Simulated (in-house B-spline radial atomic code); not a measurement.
**Sg²⁶⁺: ionisation energy by several methods**

How far do functionals differ on the ionisation energy of Sg²⁶⁺? Each run solves Sg²⁶⁺ and then the next ion ([Xe] 4f14 5d10 5f1).

The numbers are computed with in-house B-spline radial atomic code version 1 (scalar-relativistic (X2C), several functionals, spin-polarised; spherical all-electron atom at the radial basis limit), except any that are marked as measured or tabulated.

## (1) The system

```
element       : seaborgium (Z = 106)
charge        : +26
electrons     : 80
configuration : [Xe] 4f14 5d10 5f1 6s1
nucleus       : Fermi, rms radius 5.967 fm
```

Outer shells as boxes (Hund's rule):

[Xe] 4f14 5d10 5f1 6s1
```
[Xe] core
4f [↑↓][↑↓][↑↓][↑↓][↑↓][↑↓][↑↓]
5d [↑↓][↑↓][↑↓][↑↓][↑↓]
5f [↑ ][  ][  ][  ][  ][  ][  ]
6s [↑ ]
```

Where spins are not typed, each open shell is filled with up spins first.

The configuration is taken from the isoelectronic series, and need not be the lowest at this charge.

## (2) PBE

Settings, as recorded:

```ini
Z = 106
electrons = 80.0
configuration = [Xe] 4f14 5d10 5f1 6s1
hamiltonian = x2c
method = pbe,pbe
spin_polarised = True
nucleus = fermi
rms_radius = 5.966643181944908
mass_number = 269
atomic_mass = 269.128495
speed_of_light = 137.035999084
```

Main fields of the result record, rounded:

```text
{
  "status": "converged",
  "scf [iteration, energy, orbital gradient]": [
    [1, -40195.1987797, 3.73],
    [2, -40261.7462462, 1.55],
    [3, -40277.458004, 0.406],
    [4, -40278.5485844, 0.119],
    [5, -40278.613897, 0.0478],
    [6, -40278.6313189, 0.00692],
    [7, -40278.6315429, 0.00011],
    [8, -40278.631543, 3.1e-06],
    [9, -40278.631543, 6.68e-08]
  ],
  "energy [hartree]": {"total": -40278.631543, "kinetic": 54496.4753214, "nuclear": -106776.032181, "coulomb": 12614.2389254, "xc": -613.313608892},
  "orbitals [hartree, bohr; first row names the columns]": [
    ["name", "occ", "eps", "<r>", "<r^2>", "<1/r>", "r_max"],
    ["1s up", 1.0, -6079.9886, 0.0098407, 0.00014502, 198.91, 0.004931],
    ["1s down", 1.0, -6079.9752, 0.0098407, 0.00014502, 198.91, 0.004931],
    ["2s up", 1.0, -1224.425, 0.044383, 0.0024149, 49.003, 0.037867],
    ["2s down", 1.0, -1224.4188, 0.044383, 0.0024149, 49.003, 0.037867],
    ["2p up", 3.0, -973.18944, 0.043539, 0.0023509, 30.267, 0.033176],
    ["2p down", 3.0, -973.18452, 0.043539, 0.0023508, 30.267, 0.033176],
    ["3s up", 1.0, -341.52936, 0.11748, 0.015981, 16.693, 0.10957],
    ["3s down", 1.0, -341.51181, 0.11747, 0.01598, 16.694, 0.10957],
    ["3p up", 3.0, -273.61876, 0.1245, 0.01813, 11.839, 0.11516],
    ["3p down", 3.0, -273.60047, 0.1245, 0.018129, 11.839, 0.11516],
    ["3d up", 5.0, -222.08577, 0.11574, 0.015653, 10.347, 0.095568],
    ["3d down", 5.0, -222.0702, 0.11574, 0.015652, 10.347, 0.095566],
    ["4s up", 1.0, -112.04632, 0.25215, 0.071996, 6.95, 0.24271],
    ["4s down", 1.0, -112.03237, 0.25215, 0.071994, 6.9495, 0.24272],
    ["4p up", 3.0, -89.774985, 0.27634, 0.086897, 5.3085, 0.26476],
    ["4p down", 3.0, -89.761547, 0.27632, 0.086882, 5.3086, 0.26477],
    ["4d up", 5.0, -70.375039, 0.28696, 0.09467, 4.6472, 0.26881],
    ["4d down", 5.0, -70.359791, 0.28692, 0.09464, 4.6476, 0.26881],
    ["5s up", 1.0, -44.86376, 0.49512, 0.27384, 3.1945, 0.48364],
    ["5s down", 1.0, -44.811419, 0.49476, 0.27343, 3.1975, 0.48352],
    ["5p up", 3.0, -37.169624, 0.55246, 0.34161, 2.5638, 0.53863],
    ["5p down", 3.0, -37.105025, 0.55183, 0.34083, 2.5673, 0.53835],
    ["4f up", 7.0, -52.495191, 0.27365, 0.086384, 4.2823, 0.22703],
    ["4f down", 7.0, -52.475596, 0.27361, 0.086349, 4.2826, 0.22706],
    ["5d up", 5.0, -29.88702, 0.60876, 0.41704, 2.2184, 0.58822],
    ["5d down", 5.0, -29.809054, 0.60779, 0.41577, 2.2227, 0.58755],
    ["5f up", 1.0, -23.083405, 0.66646, 0.50418, 1.9286, 0.62947],
    ["6s up", 1.0, -23.261537, 0.88051, 0.85987, 1.694, 0.88596]
  ],
  "sum_r [bohr^k]": {"-1": 1085.112, "1": 23.30397, "2": 11.26019},
  "ionisation_energy [hartree]": 23.7190972
}
```

Wall time 0.29 s (1 thread, shared host).

The run also solves the next ion with the same method; the record keeps the difference, ionisation_energy.

## (3) revTPSS

The settings differ from step 2 so:

```diff
@@ -4,3 +4,3 @@
 hamiltonian = x2c
-method = pbe,pbe
+method = revtpss,revtpss
 spin_polarised = True
```

From the record:

```text
{
  "status": "converged",
  "scf [iteration, energy, orbital gradient]": [
    [1, -40273.0691977, 0.165],
    [2, -40273.0751485, 0.00235],
    [3, -40273.0751712, 0.000841],
    [4, -40273.0751726, 0.000345],
    [5, -40273.0751728, 5.89e-05],
    [6, -40273.0751728, 1.86e-05],
    [7, -40273.0751728, 1.12e-05],
    [8, -40273.0751728, 3.51e-06],
    [9, -40273.0751728, 9.07e-07]
  ],
  "energy [hartree]": {"total": -40273.0751728, "kinetic": 54477.0361661, "nuclear": -106755.639592, "coulomb": 12613.2229985, "xc": -607.694744964},
  "orbitals [hartree, bohr; first row names the columns]": [
    ["name", "occ", "eps", "<r>"],
    ["1s up", 1.0, -6082.4945, 0.0098391],
    ["1s down", 1.0, -6082.4794, 0.0098391],
    ["2s up", 1.0, -1224.745, 0.044379],
    ["2s down", 1.0, -1224.7383, 0.044379],
    ["2p up", 3.0, -973.25183, 0.043541],
    ["2p down", 3.0, -973.2468, 0.043541],
    ["3s up", 1.0, -341.64385, 0.11746],
    ["3s down", 1.0, -341.62772, 0.11746],
    ["3p up", 3.0, -273.65945, 0.1245],
    ["3p down", 3.0, -273.64216, 0.1245],
    ["3d up", 5.0, -222.08596, 0.11576],
    ["3d down", 5.0, -222.07078, 0.11576],
    ["4s up", 1.0, -112.11616, 0.25216],
    ["4s down", 1.0, -112.10447, 0.25216],
    ["4p up", 3.0, -89.820835, 0.27632],
    ["4p down", 3.0, -89.809531, 0.2763],
    ["4d up", 5.0, -70.390451, 0.28697],
    ["4d down", 5.0, -70.375798, 0.28693],
    ["5s up", 1.0, -44.887146, 0.49566],
    ["5s down", 1.0, -44.842766, 0.49537],
    ["5p up", 3.0, -37.201189, 0.55284],
    ["5p down", 3.0, -37.143045, 0.5521],
    ["4f up", 7.0, -52.493752, 0.27368],
    ["4f down", 7.0, -52.472992, 0.27363],
    ["5d up", 5.0, -29.903132, 0.60876],
    ["5d down", 5.0, -29.822945, 0.60747],
    ["5f up", 1.0, -23.0718, 0.66588],
    ["6s up", 1.0, -23.227581, 0.87943]
  ],
  "sum_r [bohr^k]": {"-1": 1084.86, "1": 23.30435, "2": 11.25882},
  "ionisation_energy [hartree]": 23.6694576
}
```

It took 0.53 s on 1 thread, shared host.

Meta-GGA runs start from a PBE run whose iterations are not counted.

## (4) BP86

The settings differ from step 3 so:

```diff
@@ -4,3 +4,3 @@
 hamiltonian = x2c
-method = revtpss,revtpss
+method = b88,p86
 spin_polarised = True
```

From the record:

```text
{
  "status": "converged",
  "scf [iteration, energy, orbital gradient]": [
    [1, -40198.7139417, 3.74],
    [2, -40265.256972, 1.55],
    [3, -40280.994299, 0.406],
    [4, -40282.0875378, 0.119],
    [5, -40282.1533021, 0.0479],
    [6, -40282.170753, 0.00689],
    [7, -40282.1709738, 0.000102],
    [8, -40282.1709738, 2.72e-06],
    [9, -40282.1709738, 4.64e-08]
  ],
  "energy [hartree]": {"total": -40282.1709738, "kinetic": 54502.1015825, "nuclear": -106782.314256, "coulomb": 12614.9289692, "xc": -616.887269546},
  "orbitals [hartree, bohr; first row names the columns]": [
    ["name", "occ", "eps", "<r>"],
    ["1s up", 1.0, -6080.5855, 0.0098403],
    ["1s down", 1.0, -6080.572, 0.0098403],
    ["2s up", 1.0, -1224.53, 0.044381],
    ["2s down", 1.0, -1224.5239, 0.044381],
    ["2p up", 3.0, -973.29302, 0.043536],
    ["2p down", 3.0, -973.28812, 0.043536],
    ["3s up", 1.0, -341.56266, 0.11747],
    ["3s down", 1.0, -341.54521, 0.11747],
    ["3p up", 3.0, -273.65112, 0.12449],
    ["3p down", 3.0, -273.63298, 0.12449],
    ["3d up", 5.0, -222.10292, 0.11574],
    ["3d down", 5.0, -222.08745, 0.11574],
    ["4s up", 1.0, -112.05859, 0.25214],
    ["4s down", 1.0, -112.04469, 0.25214],
    ["4p up", 3.0, -89.787344, 0.27633],
    ["4p down", 3.0, -89.773959, 0.27631],
    ["4d up", 5.0, -70.38284, 0.28695],
    ["4d down", 5.0, -70.367727, 0.28692],
    ["5s up", 1.0, -44.870033, 0.49507],
    ["5s down", 1.0, -44.819584, 0.49474],
    ["5p up", 3.0, -37.174468, 0.55244],
    ["5p down", 3.0, -37.112493, 0.55181],
    ["4f up", 7.0, -52.501501, 0.27365],
    ["4f down", 7.0, -52.48215, 0.27361],
    ["5d up", 5.0, -29.89044, 0.60875],
    ["5d down", 5.0, -29.815015, 0.60769],
    ["5f up", 1.0, -23.086315, 0.66621],
    ["6s up", 1.0, -23.260251, 0.87898]
  ],
  "sum_r [bohr^k]": {"-1": 1085.179, "1": 23.30118, "2": 11.25527},
  "ionisation_energy [hartree]": 23.7102622
}
```

Wall time 0.53 s (1 thread, shared host).

## (5) RPBE

The settings differ from step 4 so:

```diff
@@ -4,3 +4,3 @@
 hamiltonian = x2c
-method = b88,p86
+method = rpbe,pbe
 spin_polarised = True
```

From the record:

```text
{
  "status": "converged",
  "scf [iteration, energy, orbital gradient]": [
    [1, -40196.970252, 3.73],
    [2, -40263.6005067, 1.55],
    [3, -40279.2603407, 0.407],
    [4, -40280.3505249, 0.12],
    [5, -40280.4161484, 0.0478],
    [6, -40280.4335622, 0.0069],
    [7, -40280.4337841, 0.000108],
    [8, -40280.4337842, 4e-06],
    [9, -40280.4337842, 7.47e-08]
  ],
  "energy [hartree]": {"total": -40280.4337842, "kinetic": 54504.5216465, "nuclear": -106784.225869, "coulomb": 12614.4143667, "xc": -615.143927916},
  "orbitals [hartree, bohr; first row names the columns]": [
    ["name", "occ", "eps", "<r>"],
    ["1s up", 1.0, -6080.2422, 0.0098397],
    ["1s down", 1.0, -6080.2293, 0.0098397],
    ["2s up", 1.0, -1224.5073, 0.04438],
    ["2s down", 1.0, -1224.5012, 0.04438],
    ["2p up", 3.0, -973.15538, 0.04354],
    ["2p down", 3.0, -973.15053, 0.04354],
    ["3s up", 1.0, -341.55111, 0.11747],
    ["3s down", 1.0, -341.53357, 0.11747],
    ["3p up", 3.0, -273.60879, 0.1245],
    ["3p down", 3.0, -273.59047, 0.1245],
    ["3d up", 5.0, -222.07939, 0.11574],
    ["3d down", 5.0, -222.06384, 0.11574],
    ["4s up", 1.0, -112.05361, 0.25213],
    ["4s down", 1.0, -112.03987, 0.25213],
    ["4p up", 3.0, -89.772646, 0.27633],
    ["4p down", 3.0, -89.759445, 0.27631],
    ["4d up", 5.0, -70.372135, 0.28695],
    ["4d down", 5.0, -70.357072, 0.28691],
    ["5s up", 1.0, -44.863467, 0.49518],
    ["5s down", 1.0, -44.811741, 0.49481],
    ["5p up", 3.0, -37.170274, 0.55251],
    ["5p down", 3.0, -37.105941, 0.55183],
    ["4f up", 7.0, -52.491453, 0.27364],
    ["4f down", 7.0, -52.47193, 0.2736],
    ["5d up", 5.0, -29.8883, 0.60869],
    ["5d down", 5.0, -29.809613, 0.60769],
    ["5f up", 1.0, -23.082434, 0.66623],
    ["6s up", 1.0, -23.249864, 0.88039]
  ],
  "sum_r [bohr^k]": {"-1": 1085.223, "1": 23.30273, "2": 11.25829},
  "ionisation_energy [hartree]": 23.706907
}
```

Run time: 0.32 s. Hardware: 1 thread, shared host.

## (6) Results

| method | rung | total energy (hartree) | ΔSCF (eV) | −ε highest (eV) |
| --- | --- | --- | --- | --- |
| PBE | GGA | -40278.6315 | 645.43 | 628.13 (5f up) |
| BP86 | GGA | -40282.1710 | 645.19 | 628.21 (5f up) |
| RPBE | GGA | -40280.4338 | 645.10 | 628.11 (5f up) |
| revTPSS | meta-GGA | -40273.0752 | 644.08 | 627.82 (5f up) |

**Reading.** For the ionisation energy the methods span 1.35 eV, from revTPSS (644.08 eV) to PBE (645.43 eV), which is 0.21 % of the mean. No tabulated value is at hand. Relativistic terms that a run leaves out are large in so heavy an atom. ΔSCF removes a 6s electron, which is never the highest level here, so the two columns refer to different electrons.

Members of this set that are not shown: 3 used exact exchange with fractional occupations of an open shell, which is unsound here.

What each method cost (CPU seconds, one thread, shared host; runs marked * also made radial tables):

| method | CPU time |
| --- | --- |
| PBE | 0.29 s |
| RPBE | 0.32 s |
| BP86 | 0.53 s |
| revTPSS | 0.53 s |
